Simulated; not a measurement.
Run this with the program's Python interface and show what comes out.

The script reads `albrclf.xyz`:
```text
4

F     0.32220    0.57830    1.80470
Al    0.02590    0.00470    0.11730
Cl    1.19680   -1.69530   -0.63270
Br   -1.48930    1.05200   -1.30960
```

The script, `run_methods.py`:
```python
"""AlBrClF at several levels of theory."""

import warnings

import dft as az


def main() -> None:
    warnings.simplefilter("ignore", az.DeckWarning)

    mol = az.Crystal.molecule_from_extxyz("albrclf.xyz")

    job = mol.calculation().basis(gaussian="def2-SVP")

    methods = ["mp2", "ccsd", "ccsd_t"]
    batch = az.Session.batch([job.correlation(m).input() for m in methods])
    reports = sorted(batch.plan().execute().molecular_reports, key=lambda each: each["member"])
    print(f"Hartree-Fock reference {reports[0]['reference_energy_ev'] / 27.211386246:.6f} Ha")
    best = reports[-1]["free_energy_ev"] - reports[-1]["reference_energy_ev"]
    for method, each in zip(methods, reports):
        gained = each["free_energy_ev"] - each["reference_energy_ev"]
        print(f"{method:8s} total {each['free_energy_ev'] / 27.211386246:.6f} Ha  correlation {gained:9.4f} eV  ({100 * gained / best:.1f} % of the last)")


if __name__ == "__main__":
    main()
```

Running `python run_methods.py` prints:
```text
Hartree-Fock reference -3372.858562 Ha
mp2      total -3373.462155 Ha  correlation  -16.4246 eV  (95.6 % of the last)
ccsd     total -3373.477913 Ha  correlation  -16.8534 eV  (98.1 % of the last)
ccsd_t   total -3373.489988 Ha  correlation  -17.1820 eV  (100.0 % of the last)
```

Total energies depend on the basis set; only differences at equal settings carry meaning. The geometry is a force-field or estimated start, not a minimum of this method, and the basis set is short of its limit. A lower total doesn't mark the better method: functionals have no common bound, and MP2 and coupled cluster aren't variational. Inner cores stay frozen; a filled d shell under the valence of the heavier atoms is correlated with it.

Timing: the run behind this (4 atoms in its input) took 17 s of wall time on one thread of Arm Neoverse N1. The host was shared, and the program was a development build.
